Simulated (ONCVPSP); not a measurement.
# Pseudopotential generation for I: ONCV, PBE

Aim: build the potential from the settings below, then test how well it stands in for the atom: other configurations, scattering, ghost states and the plane-wave cutoff that it needs.

Program: ONCVPSP 4.0.1. Reference atom: PBE, scalar-relativistic, spherical and spin-unpolarised. All values are calculated.

## Step 1: Starting point

The settings as typed:

| Item | Value |
| --- | --- |
| element | iodine (I, Z = 53) |
| type | optimised norm-conserving Vanderbilt (ONCV) |
| frozen core | [Ar] 3d10 |
| valence charge | 25 |
| reference configuration | 4s2 4p6 4d10 5s2 5p4.75 (charge +0.25) |
| partial waves | 4s+5s: rc 1.35 bohr, ncon 4, nbas 9, qcut 8.3 1/bohr, 2 projectors; 4p+5p: rc 1.50 bohr, ncon 4, nbas 8, qcut 9.5 1/bohr, 2 projectors; 4d: rc 1.20 bohr, ncon 3, nbas 7, qcut 14.3 1/bohr, 3 projectors, debl 2.7 Ha |
| local potential | polynomial inside 0.66 bohr (lpopt 5, dvloc0 0 Ha) |
| core correction | not asked for |

## Step 2: Generation

I.dat reads:

```
# ATOM AND REFERENCE CONFIGURATION
# atsym  z   nc   nv     iexc    psfile
  I 53.00    6    5        4      upf
#
#   n    l    f
    1    0    2.00
    2    0    2.00
    2    1    6.00
    3    0    2.00
    3    1    6.00
    3    2   10.00
    4    0    2.00
    4    1    6.00
    4    2   10.00
    5    0    2.00
    5    1    4.75
#
# PSEUDOPOTENTIAL AND OPTIMIZATION
# lmax
    2
#
#   l,   rc,      ep,       ncon, nbas, qcut
    0    1.35    0.00    4    9    8.30
    1    1.50    0.00    4    8    9.50
    2    1.20    0.00    3    7   14.30
#
# LOCAL POTENTIAL
# lloc, lpopt,  rc(5),   dvloc0
    4    5    0.66    0.00
#
# VANDERBILT-KLEINMAN-BYLANDER PROJECTORs
# l, nproj, debl
    0    2    1.50
    1    2    3.20
    2    3    2.70
#
# MODEL CORE CHARGE
# icmod, fcfact, rcfact
    0    0.00    0.00
#
# LOG DERIVATIVE ANALYSIS
# epsh1, epsh2, depsh
   -8.00    5.00    0.04
#
# OUTPUT GRID
# rlmax, drl
    6.00    0.01
#
# TEST CONFIGURATIONS
# ncnf
    4
# nvcnf
#   n    l    f
    5
    4    0    2.00
    4    1    6.00
    4    2   10.00
    5    0    2.00
    5    1    5.00
#
    5
    4    0    2.00
    4    1    6.00
    4    2   10.00
    5    0    2.00
    5    1    4.00
#
    5
    4    0    2.00
    4    1    6.00
    4    2   10.00
    5    0    2.00
    5    1    3.00
#
    5
    4    0    2.00
    4    1    6.00
    4    2   10.00
    5    0    2.00
    5    1    2.00
#
```

Command:

```bash
$ oncvpsp.x < I.dat > I.out
```

The output, I.out (without the consistency checks and plot data):

```text
ONCVPSP  (Optimized Norm-Conservinng Vanderbilt PSeudopotential)
scalar-relativistic version 4.0.1

#   n    l    f        energy (Ha)
    1    0    2.00    -1.2122628E+03
    2    0    2.00    -1.8736796E+02
    2    1    6.00    -1.6817322E+02
    3    0    2.00    -3.7883090E+01
    3    1    6.00    -3.1663713E+01
    3    2   10.00    -2.2352065E+01
    4    0    2.00    -6.7196325E+00
    4    1    6.00    -4.7709494E+00
    4    2   10.00    -1.9304103E+00
    5    0    2.00    -7.1721545E-01
    5    1    4.75    -3.3278805E-01

Reference configufation results
  iterations    25
  all-electron total energy (Ha)   -7.11632280D+03

Begin loop to  construct optimized pseudo wave functions
and semi-local pseudopoentials for all angular momenta

Calculating optimized projector #   1

 for l=   0

    Fraction of norm inside rc  0.981966
    Optimizing pswf for qcut=   8.29 a_B^-1,  ecut=  34.36 Ha
    Residual kinetic energy error=  2.78D-05 Ha

    Energy error per electron        Cutoff
         Ha          eV             Ha
         0.01000     0.27211       12.06
         0.00100     0.02721       25.45
         0.00010     0.00272       31.05
         0.00001     0.00027       81.97

Calculating optimized projector #   2

 for l=   0

    Fraction of norm inside rc  0.157693
    Optimizing pswf for qcut=   8.29 a_B^-1,  ecut=  34.36 Ha
    Residual kinetic energy error=  1.20D-04 Ha

    Energy error per electron        Cutoff
         Ha          eV             Ha
         0.01000     0.27211       16.13
         0.00100     0.02721       28.26
         0.00010     0.00272       35.51
         0.00001     0.00027      145.73

Calculating optimized projector #   1

 for l=   1

    Fraction of norm inside rc  0.983701
    Optimizing pswf for qcut=   9.50 a_B^-1,  ecut=  45.11 Ha
    Residual kinetic energy error=  2.28D-07 Ha

    Energy error per electron        Cutoff
         Ha          eV             Ha
         0.01000     0.27211       24.53
         0.00100     0.02721       30.40
         0.00010     0.00272       35.43
         0.00001     0.00027       39.43

Calculating optimized projector #   2

 for l=   1

    Fraction of norm inside rc  0.118990
    Optimizing pswf for qcut=   9.50 a_B^-1,  ecut=  45.11 Ha
    Residual kinetic energy error=  2.40D-07 Ha

    Energy error per electron        Cutoff
         Ha          eV             Ha
         0.01000     0.27211       19.85
         0.00100     0.02721       26.08
         0.00010     0.00272       31.27
         0.00001     0.00027       35.42

   Wellstate for l =  2  n =  5
     eigenvalue =   0.7696
     asymptotic potential =   1.2696
     half-point radius =  2.4713

   Wellstate for l =  2  n =  6
     eigenvalue =   3.4696
     asymptotic potential =   3.9696
     half-point radius =  2.4792

Calculating optimized projector #   1

 for l=   2

    Fraction of norm inside rc  0.803574
    Optimizing pswf for qcut=  14.29 a_B^-1,  ecut= 102.16 Ha
    Residual kinetic energy error=  8.07D-09 Ha

    Energy error per electron        Cutoff
         Ha          eV             Ha
         0.01000     0.27211       45.77
         0.00100     0.02721       57.38
         0.00010     0.00272       67.36
         0.00001     0.00027       76.26

Calculating optimized projector #   2

 for l=   2

    Fraction of norm inside rc  0.081260
    Optimizing pswf for qcut=  14.29 a_B^-1,  ecut= 102.16 Ha
    Residual kinetic energy error=  1.19D-09 Ha

    Energy error per electron        Cutoff
         Ha          eV             Ha
         0.01000     0.27211       39.46
         0.00100     0.02721       52.44
         0.00010     0.00272       64.09
         0.00001     0.00027       74.41

Calculating optimized projector #   3

 for l=   2

    Fraction of norm inside rc  0.068240
    Optimizing pswf for qcut=  14.29 a_B^-1,  ecut= 102.16 Ha
    Residual kinetic energy error=  6.38D-09 Ha

    Energy error per electron        Cutoff
         Ha          eV             Ha
         0.01000     0.27211       42.37
         0.00100     0.02721       55.99
         0.00010     0.00272       67.69
         0.00001     0.00027       78.25

Construct Vanderbilt / Kleinmman-Bylander projectors

B matrix Hermiticity error, ll=   0
   1   2    1.5439E-03

  Orthonormal projector coefficients  3.1625E+01  4.0005E+00

B matrix Hermiticity error, ll=   1
   1   2    8.1564E-04

  Orthonormal projector coefficients  2.1308E+01  2.1719E+00

B matrix Hermiticity error, ll=   2
   1   2    5.5283E-04
   1   3   -9.9586E-04
   2   3    2.3208E-04

  Orthonormal projector coefficients  1.5331E+01  2.7761E+00  1.1385E-01

Pseudoatom total energy -298.763489

Diagnostic tests using Vanderbilt-Kleinman-Bylander pseudopotentials
  1 or more projectors used as specified by nproj input data

   l    rcore       rmatch      e in        delta e   norm test  slope test

   0   1.3542095   1.3953263  -6.7196325   0.0000033   1.0002581   1.0002161
   0   1.3542095   1.3953263  -0.7172155   0.0000114   1.0000249   0.9999995

   1   1.5081673   1.5539585  -4.7709494   0.0000072   1.0002894   1.0002669
   1   1.5081673   1.5539585  -0.3327881   0.0000097   1.0000514   1.0000365

   2   1.2015068   1.2379872  -1.9304103   0.0000076   1.0002382   1.0002850
   2   1.2015068   1.2379872   0.7695897   0.0000774   1.0005153   1.0005153
   2   1.2015068   1.2379872   3.4695897   0.0002895   1.0005655   1.0005655

 Testing for bound ghosts
   n   l    E NL Schr. Eq   E Basis Diag.   E Cutoff

   1   0       -6.719629       -6.719628    191.94
       0                       -2.161051    191.94  WARNING - GHOST(-)
   2   0       -0.717204       -0.697082    191.94

   2   1       -4.770942       -4.770937    134.48
   3   1       -0.332778       -0.298902    134.48

   3   2       -1.930403       -1.930197    239.19

 Testing for highly-localized positive-energy ghosts
       l    <radius>/rc     E Basis Diag.   E Cutoff

Test configuration 0

   n   l     f        eae           eps        diff
   1   0  2.0000-1212.26277885
   2   0  2.0000 -187.36796407
   2   1  6.0000 -168.17321567
   3   0  2.0000  -37.88308964
   3   1  6.0000  -31.66371284
   3   2 10.0000  -22.35206457
   4   0  2.0000   -6.71963245   -6.71962911    3.35D-06
   4   1  6.0000   -4.77094937   -4.77094216    7.21D-06
   4   2 10.0000   -1.93041029   -1.93040271    7.58D-06
   5   0  2.0000   -0.71721545   -0.71720408    1.14D-05
   5   1  4.7500   -0.33278805   -0.33277832    9.73D-06

    Total energies and differences
      AE_ref= -7.11632280D+03  AE_tst= -7.11632280D+03  dif=  0.00D+00
      PS_ref= -2.98763489D+02  PS_tst= -2.98763489D+02  dif=  1.08D-12
      PSP excitation error= -1.08D-12

Test configuration 1

   n   l     f        eae           eps        diff
   1   0  2.0000-1212.17912322
   2   0  2.0000 -187.28460533
   2   1  6.0000 -168.08982013
   3   0  2.0000  -37.79988861
   3   1  6.0000  -31.58050856
   3   2 10.0000  -22.26885795
   4   0  2.0000   -6.63673599   -6.63667831    5.77D-05
   4   1  6.0000   -4.68808496   -4.68806048    2.45D-05
   4   2 10.0000   -1.84770970   -1.84770061    9.09D-06
   5   0  2.0000   -0.63971309   -0.63969930    1.38D-05
   5   1  5.0000   -0.26040395   -0.26039472    9.23D-06

    Total energies and differences
      AE_ref= -7.11632280D+03  AE_tst= -7.11639687D+03  dif= -7.41D-02
      PS_ref= -2.98763489D+02  PS_tst= -2.98837582D+02  dif= -7.41D-02
      PSP excitation error=  1.81D-05

Test configuration 2

   n   l     f        eae           eps        diff
   1   0  2.0000-1212.53510118
   2   0  2.0000 -187.63889398
   2   1  6.0000 -168.44431142
   3   0  2.0000  -38.15327342
   3   1  6.0000  -31.93391085
   3   2 10.0000  -22.62227744
   4   0  2.0000   -6.98832530   -6.98859691   -2.72D-04
   4   1  6.0000   -5.03946913   -5.03955206   -8.29D-05
   4   2 10.0000   -2.19812760   -2.19812566    1.94D-06
   5   0  2.0000   -0.96468162   -0.96468579   -4.17D-06
   5   1  4.0000   -0.56407253   -0.56406384    8.70D-06

    Total energies and differences
      AE_ref= -7.11632280D+03  AE_tst= -7.11598780D+03  dif=  3.35D-01
      PS_ref= -2.98763489D+02  PS_tst= -2.98428409D+02  dif=  3.35D-01
      PSP excitation error= -8.59D-05

Test configuration 3

   n   l     f        eae           eps        diff
   1   0  2.0000-1212.94163381
   2   0  2.0000 -188.04228087
   2   1  6.0000 -168.84806038
   3   0  2.0000  -38.55495309
   3   1  6.0000  -32.33562081
   3   2 10.0000  -23.02402976
   4   0  2.0000   -7.38650069   -7.38743940   -9.39D-04
   4   1  6.0000   -5.43720523   -5.43751514   -3.10D-04
   4   2 10.0000   -2.59398567   -2.59399829   -1.26D-05
   5   0  2.0000   -1.32312434   -1.32317555   -5.12D-05
   5   1  3.0000   -0.89966770   -0.89967190   -4.20D-06

    Total energies and differences
      AE_ref= -7.11632280D+03  AE_tst= -7.11525846D+03  dif=  1.06D+00
      PS_ref= -2.98763489D+02  PS_tst= -2.97698866D+02  dif=  1.06D+00
      PSP excitation error= -2.84D-04

Test configuration 4

   n   l     f        eae           eps        diff
   1   0  2.0000-1213.39139915
   2   0  2.0000 -188.48727061
   2   1  6.0000 -169.29358926
   3   0  2.0000  -38.99731861
   3   1  6.0000  -32.77803069
   3   2 10.0000  -23.46651357
   4   0  2.0000   -7.82340321   -7.82540924   -2.01D-03
   4   1  6.0000   -5.87338758   -5.87407400   -6.86D-04
   4   2 10.0000   -3.02725608   -3.02730263   -4.65D-05
   5   0  2.0000   -1.70752607   -1.70766702   -1.41D-04
   5   1  2.0000   -1.26029889   -1.26034115   -4.23D-05

    Total energies and differences
      AE_ref= -7.11632280D+03  AE_tst= -7.11418064D+03  dif=  2.14D+00
      PS_ref= -2.98763489D+02  PS_tst= -2.96620735D+02  dif=  2.14D+00
      PSP excitation error= -6.01D-04
```

It took 4.5 s on 1 thread of Intel Xeon Platinum 8488C, shared host.

All-electron and pseudo partial waves u(r) = r·R(r), from the program's wave files:

```
r (bohr)    4p AE   4p PS    4d AE   4d PS
   0.075   0.4339  0.0386  -0.2428  0.0059
   0.150  -0.3234  0.1484  -0.5821  0.0445
   0.225  -0.7256  0.3143  -0.5684  0.1368
   0.300  -0.5041  0.5140  -0.2768  0.2857
   0.375   0.0083  0.7220   0.1148  0.4758
   0.450   0.5316  0.9137   0.4851  0.6795
   0.525   0.9323  1.0685   0.7779  0.8665
   0.600   1.1796  1.1736   0.9796  1.0134
   0.675   1.2878  1.2229   1.0955  1.1070
   0.750   1.2923  1.2187   1.1422  1.1467
   0.825   1.2277  1.1688   1.1375  1.1401
   0.900   1.1232  1.0844   1.0973  1.0990
   0.975   0.9997  0.9780   1.0344  1.0352
   1.050   0.8719  0.8614   0.9585  0.9587
   1.125   0.7486  0.7443   0.8768  0.8767
   1.200   0.6351  0.6335   0.7942  0.7940
   1.275   0.5335  0.5330   0.7137  0.7135
   1.350   0.4448  0.4446   0.6374  0.6372
   1.425   0.3685  0.3684   0.5665  0.5663
   1.500   0.3037  0.3036   0.5015  0.5013
   1.575   0.2492  0.2492   0.4425  0.4424
   1.650   0.2038  0.2037   0.3894  0.3893
   1.725   0.1662  0.1661   0.3420  0.3419
   1.800   0.1351  0.1351   0.2997  0.2996
   1.875   0.1096  0.1096   0.2622  0.2622
   1.950   0.0888  0.0887   0.2291  0.2290
```

## Step 3: The configuration tests of the same run

The tests as a table, with energies relative to 4s2 4p6 4d10 5s2 5p4.75.

| valence configuration | charge | ΔE all-electron (eV) | error AE − PS (meV) |
| --- | --- | --- | --- |
| 4s2 4p6 4d10 5s2 5p5 | 0 | -2.016 | +0.5 |
| 4s2 4p6 4d10 5s2 5p4 | +1 | 9.116 | -2.3 |
| 4s2 4p6 4d10 5s2 5p3 | +2 | 28.962 | -7.7 |
| 4s2 4p6 4d10 5s2 5p2 | +3 | 58.291 | -16 |

## Step 4: Does it scatter like the atom?

Taken from the files of the generation run. The phase is arctan(r·R′/R) of the radial function R, unwrapped, with energies in Ha. A pole is an energy at which the radial function vanishes at the test radius. The pseudo phase is shifted by a multiple of π to meet the all-electron one at the reference energy. Levels narrower than the energy grid can be missing from the poles. The last column is the largest difference on the grid between −0.5 and +0.5 Ha.

```tsv
channel	radius (bohr)	reference (Ha)	poles AE	poles PS	window around the reference with phases within 0.05 rad (Ha)	largest difference near zero (rad)
s	1.37	-0.72	-6.40	-6.40, -2.15	above -2.1	0.002
p	1.53	-0.33	-4.55	-4.55	the whole range	0.000
d	1.22	-1.93	-0.22	-0.22	the whole range	0.000
```

Phases (rad) along the scan:

```
E (Ha)    s AE    s PS    p AE    p PS
 -7.96   1.101   4.242   1.328   1.328
 -7.24   0.224   3.363   1.300   1.300
 -6.52  -1.518   1.624   1.253   1.253
 -5.80  -1.707   1.434   1.142   1.142
 -5.08  -1.788   1.353  -0.107  -0.107
 -4.36  -1.852   1.289  -1.652  -1.652
 -3.64  -1.919   1.221  -1.792  -1.792
 -2.92  -2.006   1.133  -1.878  -1.879
 -2.20  -2.133   0.959  -1.976  -1.976
 -1.48  -2.349  -2.347  -2.122  -2.123
 -0.76  -2.749  -2.749  -2.400  -2.400
 -0.04  -3.378  -3.376  -2.993  -2.993
  0.68  -3.914  -3.911  -3.767  -3.767
  1.40  -4.211  -4.208  -4.197  -4.197
  2.12  -4.374  -4.371  -4.399  -4.400
  2.84  -4.473  -4.471  -4.510  -4.511
  3.56  -4.540  -4.538  -4.581  -4.583
  4.28  -4.590  -4.587  -4.632  -4.635
  5.00  -4.628  -4.626  -4.672  -4.676
```

## Step 5: Plane-wave cutoff and ghosts

Read off the output, the cutoffs (Ha) at which the residual kinetic energy of the hardest occupied pseudo-wave falls to 1 and 0.1 mHa per electron: 57 Ha and 67 Ha.

The program's own ghost test: GHOST(-) flagged for s at -58.8 eV; no localised positive-energy state flagged.

Cutoff (Ha) at which the first wave of each channel reaches a given error (Ha per electron):

```
  error     s     p     d
1.0e-02  12.1  24.5  45.8
3.2e-03  21.6  27.6  51.5
1.0e-03  25.4  30.4  57.4
3.2e-04  28.7  33.0  62.4
1.0e-04  31.1  35.4  67.4
3.2e-05  34.7  37.5  72.4
1.0e-05  82.0  39.4  76.3
```

## Step 6: Results

```
                                                quantity                              value
  cutoffs for 1 and 0.1 mHa per electron, occupied waves                    57 Ha and 67 Ha
                                            bound ghosts                     s at -58.81 eV
                                          GHOST(+) flags                 none at low energy
                            largest test error (AE − PS)  -16 meV, for 4s2 4p6 4d10 5s2 5p2
largest phase difference near zero energy, channels read                          0.002 rad
```

In words: A bound ghost (s) makes it unfit for use: electrons can fall into a state that the atom doesn't have. The worst unpolarised test, 4s2 4p6 4d10 5s2 5p2, is off by 16 meV on 58.3 eV; by total energies transferability rates as good. Atomic tests can pass in spite of a ghost, since they solve only for the levels asked. The potential is hard: the looser tolerance needs 57 Ha. At the looser tolerance the 4d wave is the slowest; 4p needs 30 Ha. Near zero energy the phases of the channels with partial waves agree within 0.002 rad. The pseudo curves have a pole with no partner nearby in the atom's: s at -2.15 Ha.
